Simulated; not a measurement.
# Li2GeP6: a trial structure relaxed, part 3 of 3

The task: take a trial cell of Li2GeP6 to zero force and stress.

DFT PBE, scalar-relativistic, plane waves, PAW.

### 4 Final relaxation

The end of the coarse run is made exact in the group found at a tolerance of 0.06 Å and reduced to its primitive cell.

input.yaml reads:

```yaml
crystal:
  lattice:
    - [3.5258474145, 2.0356489539, 3.8335651917]
    - [-3.5258474145, 2.0356489539, 3.8335651917]
    - [0.0, -4.0712979077, 3.8335651917]
  atoms:
    - { symbol: Li, position: [0.3169302305, 0.3169302305, 0.3169302305] }
    - { symbol: Li, position: [0.6830697695, 0.6830697695, 0.6830697695] }
    - { symbol: Ge, position: [0.0, 0.0, 0.0] }
    - { symbol: P, position: [0.321618702, 0.3096037673, 0.8462682558] }
    - { symbol: P, position: [0.8462682558, 0.321618702, 0.3096037673] }
    - { symbol: P, position: [0.3096037673, 0.8462682558, 0.321618702] }
    - { symbol: P, position: [0.678381298, 0.6903962327, 0.1537317442] }
    - { symbol: P, position: [0.1537317442, 0.678381298, 0.6903962327] }
    - { symbol: P, position: [0.6903962327, 0.1537317442, 0.678381298] }
basis:
  ecutwfc: 420
kpoints:
  mp_grid: { grid: [6, 6, 6] }
hamiltonian:
  xc: pbe
scf:
  occupations: { method: gaussian, width: 0.1 }
output:
  forces: true
  stress: true
  eigenvalues: true
relax:
  adjacent_minimum: "off"
  f_tol: 0.01
  max_steps: 80
  cell: { stress_tol: 0.05 }
```

Launch:

```console
$ dft run input.yaml --threads 1 --pin off --max-ram 2560MiB --backend cpu --events-out ev --progress --plain --runs-dir out
```

Log:

```text
Warning: RAYON_NUM_THREADS=1 ignored (pool sized by the plan → 1); use --threads N
Engine: dft, x86_64-unknown-linux-gnu
Pseudopotentials: kind: paw
Pseudopotential: Li, paw, valence charge 3, recommended cutoff 420 eV (normal), Li.paw
Pseudopotential: Ge, paw, valence charge 14, recommended cutoff 420 eV (normal), Ge.paw
Pseudopotential: P, paw, valence charge 5, recommended cutoff 420 eV (normal), P.paw
Functional definition: PBE
  parameter kappa = 0.804
  parameter beta = 0.06672455060314922
  exchange = pbe_x(kappa = kappa, mu = beta*pi^2/3)
  correlation = pbe_c(beta = beta)
Crystal: 9 atoms, lattice volume = 165.090 Å³
Basis set: ecut = 420 eV, 3259 PW (Γ), exchange–correlation on 80×80×80 points (8 copies of the dense FFT grid, shifted against one another)
Bands: 34, of which v1, the nominal top of the filled ones, is band 25 counted from 1 (24 counted from 0)
Symmetry: 6 space group operations
Space group: R-3 (ITA 148), of the structure as read, at distance tolerance 5.5e-5 Å
k-points: 40 of 216
Non-local potential: Li, projectors of the file, l = 0: 3, l = 1: 2, l = 2: 1
Non-local potential: Ge, projectors of the file, l = 0: 2, l = 1: 2, l = 2: 3, l = 3: 1
Non-local potential: P, projectors of the file, l = 0: 2, l = 1: 2, l = 2: 2
PAW form: soft (Blöchl's): semilocal exchange-correlation on the pseudo side does not see the compensation charge
PAW one-centre angular grid: Li, 110 points (default); XC on 64 Gauss nodes
PAW one-centre angular grid: Ge, 590 points (default); XC on 64 Gauss nodes
PAW one-centre angular grid: P, 110 points (default); XC on 64 Gauss nodes
Initial density: superposition of atomic densities (neutral atoms: chi_scale 0, normalization atom), corrected by the library's trained network
Initial wavefunctions: pseudopotential atomic-orbital guess
Functional: x = pbe(κ = 0.804, μ = 0.2195149727645171), c = pbe(β = 0.06672455060314922)
SCF iter   1: F=—  HF=-9239.686549 eV  |F-HF|=—  |Δ(HF+E_count)|=         —  Δρ=2.22e-3  dr2=9.60e-3  ethr=1.77e-3  ⟨swp⟩=8.7  Hψ=7623  notcnv=0  defer=2
preconditioner: auto → Resta (q_TF=auto, 2.236 Å⁻¹)  ε∞=5.0  [insulator: Δε(μ)=0.118 eV  Ē_g=8.716 eV  σ=0.100 eV  W_gap=0.58  n_scr=26 (ndim 8)  ℏωp=17.3 eV  f_vac=0.000  D(μ)=1.04/eV (n_scr^D=0)  ε∞_Penn≈5.0]
SCF iter   2: F=—  HF=-9239.685370 eV  |F-HF|=—  |Δ(HF+E_count)|=   1.18e-3  Δρ=1.21e-3  dr2=2.44e-3  ethr=1.92e-5  ⟨swp⟩=3.6  Hψ=2971  notcnv=0  defer=8
SCF iter   3: F=—  HF=-9239.685939 eV  |F-HF|=—  |Δ(HF+E_count)|=   5.69e-4  Δρ=3.72e-4  dr2=2.64e-4  ethr=4.87e-6  ⟨swp⟩=2.0  Hψ=2180  notcnv=0  defer=8
SCF iter   4: F=—  HF=-9239.685876 eV  |F-HF|=—  |Δ(HF+E_count)|=   6.29e-5  Δρ=1.27e-4  dr2=2.87e-5  ethr=5.28e-7  ⟨swp⟩=2.0  Hψ=2210  notcnv=0  defer=8
SCF iter   5: F=—  HF=-9239.685954 eV  |F-HF|=—  |Δ(HF+E_count)|=   7.86e-5  Δρ=5.95e-5  dr2=5.91e-6  ethr=5.73e-8  ⟨swp⟩=2.0  Hψ=2200  notcnv=0  defer=8
SCF iter   6: F=—  HF=-9239.685957 eV  |F-HF|=—  |Δ(HF+E_count)|=   2.90e-6  Δρ=1.01e-5  dr2=2.35e-7  ethr=1.18e-8  ⟨swp⟩=2.0  Hψ=2189  notcnv=0  defer=8
SCF iter   7: F=-9239.685957 eV  HF=-9239.685957 eV  |F-HF|=2.57e-9  |Δ(HF+E_count)|=   1.26e-9  Δρ=2.03e-6  dr2=1.34e-8  ethr=2.00e-10  ⟨swp⟩=12.2  Hψ=7022  notcnv=0
SCF 1 converged in 7 iterations: F = -9239.685957 eV  dr2 = 1.34e-8
relax step   1: F+E_penalty+E_count = -9239.68595722 eV  Δ(F+E_penalty+E_count) = +0.000e0 eV  max|allowed force component| = 1.979e-2 eV/Å  Δτ_max = 0.0000 Å  P = +0.165 GPa  Ω = 165.090 Å³  (7 SCF iters, dr2 threshold 1.00e-7 eV, accepted)
Crystal: 9 atoms, lattice volume = 165.430 Å³
Basis set: ecut = 420 eV, 3271 PW (Γ), exchange–correlation on 80×80×80 points (8 copies of the dense FFT grid, shifted against one another)
Initial density: handed on by an earlier stage of this run
Initial wavefunctions: those handed on with the density
iter 1 solved again at ethr=4.03e-7 eV; its pass at ethr=3.10e-3 eV (dr2=2.02e-4 eV) is discarded
SCF iter   1: F=—  HF=-9239.686415 eV  |F-HF|=—  |Δ(HF+E_count)|=         —  Δρ=4.50e-4  dr2=2.04e-4  ethr=4.03e-7  ⟨swp⟩=3.0  Hψ=7260  notcnv=0
preconditioner: auto → Resta (q_TF=auto, 2.235 Å⁻¹)  ε∞=5.0  [insulator: Δε(μ)=0.114 eV  Ē_g=8.708 eV  σ=0.100 eV  W_gap=0.57  n_scr=26 (ndim 8)  ℏωp=17.3 eV  f_vac=0.000  D(μ)=1.04/eV (n_scr^D=0)  ε∞_Penn≈5.0]
SCF iter   2: F=—  HF=-9239.686395 eV  |F-HF|=—  |Δ(HF+E_count)|=   2.01e-5  Δρ=2.51e-4  dr2=6.38e-5  ethr=4.03e-7  ⟨swp⟩=1.0  Hψ=1360  notcnv=0
SCF iter   3: F=—  HF=-9239.686450 eV  |F-HF|=—  |Δ(HF+E_count)|=   5.46e-5  Δρ=1.98e-5  dr2=5.68e-7  ethr=1.28e-7  ⟨swp⟩=2.2  Hψ=2093  notcnv=0
SCF iter   4: F=—  HF=-9239.686450 eV  |F-HF|=—  |Δ(HF+E_count)|=   1.34e-7  Δρ=9.66e-6  dr2=1.40e-7  ethr=2.53e-10  ⟨swp⟩=9.4  Hψ=7252  notcnv=0
SCF iter   5: F=-9239.686450 eV  HF=-9239.686450 eV  |F-HF|=3.44e-9  |Δ(HF+E_count)|=   3.32e-8  Δρ=2.77e-6  dr2=2.17e-8  ethr=2.53e-10  ⟨swp⟩=4.7  Hψ=4529  notcnv=0
SCF 2 converged in 5 iterations: F = -9239.686450 eV  dr2 = 2.17e-8
relax step   2: F+E_penalty+E_count = -9239.68644972 eV  Δ(F+E_penalty+E_count) = -4.925e-4 eV  max|allowed force component| = 1.213e-2 eV/Å  Δτ_max = 0.0053 Å  P = +0.033 GPa  Ω = 165.430 Å³  energy of the carried Pulay correction = -4.093e-5 eV  (5 SCF iters, dr2 threshold 1.26e-7 eV, accepted)
Crystal: 9 atoms, lattice volume = 165.661 Å³
Basis set: ecut = 420 eV, 3289 PW (Γ), exchange–correlation on 80×80×80 points (8 copies of the dense FFT grid, shifted against one another)
iter 1 solved again at ethr=3.74e-6 eV; its pass at ethr=3.10e-3 eV (dr2=1.87e-3 eV) is discarded
SCF iter   1: F=—  HF=-9239.687254 eV  |F-HF|=—  |Δ(HF+E_count)|=         —  Δρ=1.46e-3  dr2=1.79e-3  ethr=3.74e-6  ⟨swp⟩=3.0  Hψ=7393  notcnv=0
preconditioner: auto → Resta (q_TF=auto, 2.235 Å⁻¹)  ε∞=5.0  [insulator: Δε(μ)=0.110 eV  Ē_g=8.701 eV  σ=0.100 eV  W_gap=0.55  n_scr=26 (ndim 8)  ℏωp=17.3 eV  f_vac=0.000  D(μ)=1.04/eV (n_scr^D=0)  ε∞_Penn≈5.0]
SCF iter   2: F=—  HF=-9239.687118 eV  |F-HF|=—  |Δ(HF+E_count)|=   1.36e-4  Δρ=8.17e-4  dr2=5.72e-4  ethr=3.58e-6  ⟨swp⟩=1.2  Hψ=1377  notcnv=0
SCF iter   3: F=—  HF=-9239.687073 eV  |F-HF|=—  |Δ(HF+E_count)|=   4.46e-5  Δρ=4.14e-5  dr2=1.81e-6  ethr=1.14e-6  ⟨swp⟩=1.5  Hψ=1510  notcnv=0
SCF iter   4: F=—  HF=-9239.687134 eV  |F-HF|=—  |Δ(HF+E_count)|=   6.11e-5  Δρ=1.39e-5  dr2=2.16e-7  ethr=3.61e-9  ⟨swp⟩=3.0  Hψ=2740  notcnv=0
SCF iter   5: F=—  HF=-9239.687134 eV  |F-HF|=—  |Δ(HF+E_count)|=   9.72e-8  Δρ=5.02e-6  dr2=3.82e-8  ethr=4.32e-10  ⟨swp⟩=2.0  Hψ=2297  notcnv=0
SCF iter   6: F=-9239.687134 eV  HF=-9239.687134 eV  |F-HF|=3.46e-11  |Δ(HF+E_count)|=   4.30e-8  Δρ=2.02e-6  dr2=3.58e-9  ethr=1.84e-11  ⟨swp⟩=8.4  Hψ=6687  notcnv=0
SCF 3 converged in 6 iterations: F = -9239.687134 eV  dr2 = 3.58e-9
relax step   3: F+E_penalty+E_count = -9239.68713445 eV  Δ(F+E_penalty+E_count) = -6.847e-4 eV  max|allowed force component| = 6.458e-3 eV/Å  Δτ_max = 0.0179 Å  P = -0.072 GPa  Ω = 165.661 Å³  energy of the carried Pulay correction = -6.877e-5 eV  (6 SCF iters, dr2 threshold 9.20e-9 eV, accepted)
Crystal: 9 atoms, lattice volume = 165.584 Å³
iter 1 solved again at ethr=3.29e-6 eV; its pass at ethr=3.10e-3 eV (dr2=1.65e-3 eV) is discarded
SCF iter   1: F=—  HF=-9239.687537 eV  |F-HF|=—  |Δ(HF+E_count)|=         —  Δρ=1.38e-3  dr2=1.57e-3  ethr=3.29e-6  ⟨swp⟩=3.0  Hψ=7401  notcnv=0
preconditioner: auto → Resta (q_TF=auto, 2.235 Å⁻¹)  ε∞=5.0  [insulator: Δε(μ)=0.113 eV  Ē_g=8.704 eV  σ=0.100 eV  W_gap=0.56  n_scr=26 (ndim 8)  ℏωp=17.3 eV  f_vac=0.000  D(μ)=1.03/eV (n_scr^D=0)  ε∞_Penn≈5.0]
SCF iter   2: F=—  HF=-9239.687420 eV  |F-HF|=—  |Δ(HF+E_count)|=   1.17e-4  Δρ=7.71e-4  dr2=5.02e-4  ethr=3.14e-6  ⟨swp⟩=1.2  Hψ=1377  notcnv=0
SCF iter   3: F=—  HF=-9239.687381 eV  |F-HF|=—  |Δ(HF+E_count)|=   3.85e-5  Δρ=3.74e-5  dr2=1.46e-6  ethr=1.00e-6  ⟨swp⟩=1.4  Hψ=1476  notcnv=0
SCF iter   4: F=—  HF=-9239.687441 eV  |F-HF|=—  |Δ(HF+E_count)|=   6.02e-5  Δρ=1.43e-5  dr2=2.03e-7  ethr=2.93e-9  ⟨swp⟩=3.1  Hψ=2767  notcnv=0
SCF iter   5: F=—  HF=-9239.687442 eV  |F-HF|=—  |Δ(HF+E_count)|=   7.40e-8  Δρ=4.28e-6  dr2=1.96e-8  ethr=4.05e-10  ⟨swp⟩=2.8  Hψ=2516  notcnv=0
SCF iter   6: F=-9239.687442 eV  HF=-9239.687442 eV  |F-HF|=1.03e-9  |Δ(HF+E_count)|=   3.02e-9  Δρ=9.96e-7  dr2=1.13e-9  ethr=3.74e-11  ⟨swp⟩=7.2  Hψ=5638  notcnv=0
SCF 4 converged in 6 iterations: F = -9239.687442 eV  dr2 = 1.13e-9
relax step   4: F+E_penalty+E_count = -9239.68744156 eV  Δ(F+E_penalty+E_count) = -3.071e-4 eV  max|allowed force component| = 3.634e-3 eV/Å  Δτ_max = 0.0169 Å  P = -0.046 GPa  Ω = 165.584 Å³  energy of the carried Pulay correction = -5.953e-5 eV  (6 SCF iters, dr2 threshold 1.87e-8 eV, accepted)
Crystal: 9 atoms, lattice volume = 165.477 Å³
iter 1 solved again at ethr=8.29e-8 eV; its pass at ethr=3.10e-3 eV (dr2=4.14e-5 eV) is discarded
SCF iter   1: F=—  HF=-9239.687428 eV  |F-HF|=—  |Δ(HF+E_count)|=         —  Δρ=2.19e-4  dr2=4.12e-5  ethr=8.29e-8  ⟨swp⟩=3.0  Hψ=7185  notcnv=0
preconditioner: auto → Resta (q_TF=auto, 2.235 Å⁻¹)  ε∞=5.0  [insulator: Δε(μ)=0.111 eV  Ē_g=8.707 eV  σ=0.100 eV  W_gap=0.55  n_scr=26 (ndim 8)  ℏωp=17.3 eV  f_vac=0.000  D(μ)=1.04/eV (n_scr^D=0)  ε∞_Penn≈5.0]
SCF iter   2: F=—  HF=-9239.687483 eV  |F-HF|=—  |Δ(HF+E_count)|=   5.50e-5  Δρ=1.22e-4  dr2=1.33e-5  ethr=8.23e-8  ⟨swp⟩=1.0  Hψ=1360  notcnv=0
SCF iter   3: F=—  HF=-9239.687479 eV  |F-HF|=—  |Δ(HF+E_count)|=   3.14e-6  Δρ=7.18e-6  dr2=6.79e-8  ethr=2.66e-8  ⟨swp⟩=1.3  Hψ=1477  notcnv=0
SCF iter   4: F=—  HF=-9239.687480 eV  |F-HF|=—  |Δ(HF+E_count)|=   1.09e-6  Δρ=3.38e-6  dr2=1.51e-8  ethr=2.22e-11  ⟨swp⟩=9.8  Hψ=7428  notcnv=0
SCF iter   5: F=-9239.687480 eV  HF=-9239.687480 eV  |F-HF|=2.18e-10  |Δ(HF+E_count)|=   6.34e-9  Δρ=6.90e-7  dr2=8.44e-10  ethr=2.22e-11  ⟨swp⟩=5.0  Hψ=4666  notcnv=0
SCF 5 converged in 5 iterations: F = -9239.687480 eV  dr2 = 8.44e-10
relax step   5: F+E_penalty+E_count = -9239.68748049 eV  Δ(F+E_penalty+E_count) = -3.893e-5 eV  max|allowed force component| = 8.639e-4 eV/Å  Δτ_max = 0.0027 Å  P = -0.001 GPa  Ω = 165.477 Å³  energy of the carried Pulay correction = -4.663e-5 eV  (5 SCF iters, dr2 threshold 1.11e-8 eV, accepted)
Initial wavefunctions: pseudopotential atomic-orbital guess (no wavefunctions were taken with the density)
iter 1 solved again at ethr=7.90e-7 eV; its pass at ethr=3.10e-3 eV (dr2=3.95e-4 eV) is discarded
SCF iter   1: F=—  HF=-9239.687230 eV  |F-HF|=—  |Δ(HF+E_count)|=         —  Δρ=1.01e-4  dr2=3.64e-7  ethr=7.90e-7  ⟨swp⟩=4.0  Hψ=11039  notcnv=0
eigensolver tolerance schedule: the retry pair's looser diagonalisation over-reported the residual by 1084.90 of it (diagonalisation noise at 0.38 of the residual, at the tolerance the schedule requests for it); recorded, not acted on — ethr = c·dr2/N_el stays at c = 1.0e-1
SCF iter   2: F=—  HF=-9239.687470 eV  |F-HF|=—  |Δ(HF+E_count)|=   2.40e-4  Δρ=5.12e-5  dr2=9.49e-8  ethr=7.27e-10  ⟨swp⟩=3.7  Hψ=3031  notcnv=0
SCF iter   3: F=—  HF=-9239.687531 eV  |F-HF|=—  |Δ(HF+E_count)|=   6.15e-5  Δρ=5.97e-6  dr2=6.97e-9  ethr=1.90e-10  ⟨swp⟩=2.0  Hψ=2405  notcnv=0
SCF iter   4: F=—  HF=-9239.687532 eV  |F-HF|=—  |Δ(HF+E_count)|=   7.16e-7  Δρ=6.37e-7  dr2=3.25e-10  ethr=1.39e-11  ⟨swp⟩=2.1  Hψ=2378  notcnv=0
SCF iter   5: F=-9239.687532 eV  HF=-9239.687532 eV  |F-HF|=2.55e-11  |Δ(HF+E_count)|=   4.61e-9  Δρ=1.93e-7  dr2=6.84e-11  ethr=1.00e-12  ⟨swp⟩=8.6  Hψ=6336  notcnv=0
SCF 6 converged in 5 iterations: F = -9239.687532 eV  dr2 = 6.84e-11
relax step   6: F+E_penalty+E_count = -9239.68753213 eV  Δ(F+E_penalty+E_count) = -5.164e-5 eV  max|allowed force component| = 8.629e-4 eV/Å  Δτ_max = 0.0000 Å  P = -0.001 GPa  Ω = 165.477 Å³  stress off target by 1.09e-2 GPa  SCF on the basis re-selected at this cell (its energy is not comparable with the rows above)  (5 SCF iters)
basis re-selected at this cell: Δ(F+E_penalty+E_count) = -5.164e-5 eV, ΔP = +0.001 GPa vs the last step (what re-selecting the basis moved, of the pressure what is left beyond the Pulay correction that the steps carried, after the strain that the cell walked since its last selection, with what the two solves' SCF thresholds leave and, on support functions, any second-order correction that the steps lacked; it is no measure of the basis error at this ecutwfc). This SCF's stress stands 1.09e-2 GPa from its target on what of the cell is left free (relax.cell.stress_tol is 5.00e-2 GPa) and its largest allowed force component is 8.63e-4 eV/Å (relax.f_tol is 1.00e-2 eV/Å): within both
SCF converged after 5 iterations
Free energy (F): -9239.687532 eV
Harris-Foulkes:  -9239.687532 eV  (|F-HF|=2.55e-11)
Internal energy: -9239.682350 eV  (E = F + TS)
E sigma→0 (E₀):  -9239.684941 eV
Entropy (-TS):   -0.005182 eV (-0.576 meV/atom)
Fermi energy:    6.677794 eV
--- Per-component energies (eV) ---
  E_band       = -319.345354
  E_kinetic    = 574.550551
  E_local      = -3490.491232  (includes V_loc(G=0)·N_el)
  E_nonlocal   = 552.109018
  E_hartree    = 1439.107895
  E_xc         = -465.346676
  E_vxc        = -455.914855  (∫ρ·V_xc dr)
  E_paw        = -5474.803744  (= ΣΔE_a)
  E_vpaw       = -377.815300  (= ΣTr[D̂ρ^β])
  E_aug_tail   = 0.000364  (compensation charges beyond the density's cutoff)
  E_ewald      = -2374.808526
  E_smearing   = -0.005182  (= −TS)
  E_closure    = 0.000000  (closes the sum)
  Σ components = -9239.687532   (vs F -9239.687532, Δ=0.00e0)
--- Forces (eV/Å), atoms counted from 1 ---
  atom   1  Li    -0.00000000    -0.00000000    -0.00086291
  atom   2  Li     0.00000000     0.00000000     0.00086291
  atom   3  Ge     0.00000000     0.00000000     0.00000000
  atom   4  P      0.00003204     0.00039336     0.00026175
  atom   5  P     -0.00035668    -0.00016893     0.00026175
  atom   6  P      0.00032464    -0.00022443     0.00026175
  atom   7  P     -0.00003204    -0.00039336    -0.00026175
  atom   8  P      0.00035668     0.00016893    -0.00026175
  atom   9  P     -0.00032464     0.00022443    -0.00026175
  max |Σ_I F_I| component: 1.11e-16 eV/Å
--- Stress (GPa, compression-positive) ---
        0.004333      -0.000000       0.000000
        0.000000       0.004333      -0.000000
        0.000000      -0.000000      -0.010899
  P = ⅓ Tr σ = -0.0007 GPa (-0.007 kbar)
--- Band table (eV; the first three rows and the last of 40) ---
  k-point 0: bands = ["-39.7407", "-39.7404", "-18.2550", "-18.2550", "-18.2527", "-18.2193", "-18.2193", "-7.7067", "-5.5298", "-5.5298", "-3.0910", "-3.0910", "-2.3606", "-1.5098", "1.3647", "2.5329", "3.0015", "3.0015", "3.1051", "3.1051", "3.1830", "5.0478", "5.0478", "5.1046", "5.1046", "7.0521", "7.0521", "7.1273", "8.3921", "9.4326", "9.7050", "9.7050", "9.8101", "11.2544"]
  k-point 1: bands = ["-39.7407", "-39.7404", "-18.2551", "-18.2550", "-18.2527", "-18.2193", "-18.2193", "-7.6153", "-5.7498", "-5.5369", "-3.2292", "-3.0193", "-2.3114", "-1.0103", "1.1501", "2.1681", "2.4214", "2.9110", "3.0724", "3.6047", "3.7581", "4.5784", "4.8923", "4.9724", "5.1481", "6.8897", "7.5814", "7.8653", "8.5782", "9.2983", "9.9497", "10.0221", "10.3052", "10.7830"]
  k-point 2: bands = ["-39.7407", "-39.7405", "-18.2551", "-18.2549", "-18.2527", "-18.2194", "-18.2193", "-7.3588", "-6.2336", "-5.5502", "-3.4012", "-2.8633", "-2.1847", "0.0421", "0.7273", "1.8254", "2.0810", "2.5287", "2.8931", "3.6403", "3.8193", "4.0184", "4.7525", "5.3233", "5.7835", "7.2739", "7.8376", "8.7685", "8.9859", "9.4021", "9.8035", "10.1844", "10.9871", "11.1094"]
  k-point 39: bands = ["-39.7406", "-39.7405", "-18.2549", "-18.2549", "-18.2527", "-18.2194", "-18.2194", "-7.2446", "-5.6267", "-5.6267", "-3.7956", "-3.4128", "-3.4128", "0.0087", "0.6054", "1.5520", "3.3740", "3.3740", "3.8175", "4.6668", "4.6668", "5.3733", "5.3733", "5.9842", "6.1807", "6.1807", "6.8254", "6.8254", "9.2356", "9.3874", "9.4569", "9.4569", "10.0750", "10.0750"]
--- Relaxed structure (5 steps of the walk, 5 accepted, 1 SCFs on fresh bases) ---
  F+E_penalty+E_count = -9239.68753213 eV   max|allowed force component| = 8.629e-4 eV/Å   (the final SCF, on the basis selected at the relaxed cell)
  cell:  # Å, volume = 165.4771 Å³
    - [3.5301131756482413, 2.0381117922470224, 3.83327525120865]
    - [-3.5301131756482413, 2.0381117922470224, 3.83327525120865]
    - [1.0518264760213252e-19, -4.076223584444048, 3.8332752512352326]
  atoms:
    - { symbol: Li, position: [0.31722945232295224, 0.31722945232295224, 0.31722945232295224] }
    - { symbol: Li, position: [0.6827705476770478, 0.6827705476770478, 0.6827705476770478] }
    - { symbol: Ge, position: [-1.6278582378063995e-19, -1.1495230989044203e-19, 2.7538131497632237e-19] }
    - { symbol: P, position: [0.3155416141286397, 0.3155791962727498, 0.8461699674103884] }
    - { symbol: P, position: [0.8461699674103884, 0.31554161412863957, 0.3155791962727497] }
    - { symbol: P, position: [0.3155791962727496, 0.8461699674103884, 0.31554161412863957] }
    - { symbol: P, position: [0.6844583858713603, 0.6844208037272502, 0.15383003258961153] }
    - { symbol: P, position: [0.1538300325896117, 0.6844583858713604, 0.6844208037272501] }
    - { symbol: P, position: [0.6844208037272503, 0.15383003258961164, 0.6844583858713605] }
```

Wall time 3.2 min (1 thread of Intel Xeon at 2.50GHz (Skylake/Cascade Lake), shared host); peak memory 0.54 GiB.

Step by step:

```csv
step,E - E(step 1) (eV/cell),largest force component (eV/Å),pressure (GPa),volume (Å³)
1,0.0000,0.0198,0.17,165.09
2,-0.0005,0.0121,0.03,165.43
3,-0.0012,0.0065,-0.07,165.66
4,-0.0015,0.0036,-0.05,165.58
5,-0.0015,0.0009,0.00,165.48
6,-0.0016,0.0009,0.00,165.48
```

Step 1 is the start. Step 6 repeats the geometry before it on a plane-wave basis chosen anew for that cell, so its energy need not be comparable with the rows above.

Lengths and angles in the start's conventional setting:

|  | before | after | change |
| --- | --- | --- | --- |
| a (Å) | 7.052 | 7.060 | +0.1 % |
| b (Å) | 7.052 | 7.060 | +0.1 % |
| c (Å) | 11.501 | 11.500 | 0.0 % |
| volume (Å³/atom) | 18.34 | 18.39 | +0.2 % |
| shortest distance (Å) | 2.168 | 2.170 | +0.1 % |
| space group (0.01 Å) | R-3 | R-3m | changed |

### 5 Outcome

The summary covers parts 1 to 3. Changes of volume or cell count from the first structure of part 1.

| quantity | value |
| --- | --- |
| symmetry at the end (tolerance 0.05 Å) | space group R-3m (No. 166) |
| conventional cell | a = 7.060 Å, b = 7.060 Å, c = 11.500 Å, α = 90.00°, β = 90.00°, γ = 120.00° |
| volume | 18.39 Å³/atom |
| energy over the elements, black P | -0.14 eV/atom |
| gap on the mesh | none (metal) |

In words: The symmetry goes from space group R-3 (No. 148) to space group R-3m (No. 166), and the volume per atom grows by 41.8 % from the first guess. A negative formation energy is needed for stability but isn't enough; other structures and compounds were not set against it here. No finished test with a distortion of lower symmetry is shown, so the end may be a saddle point.
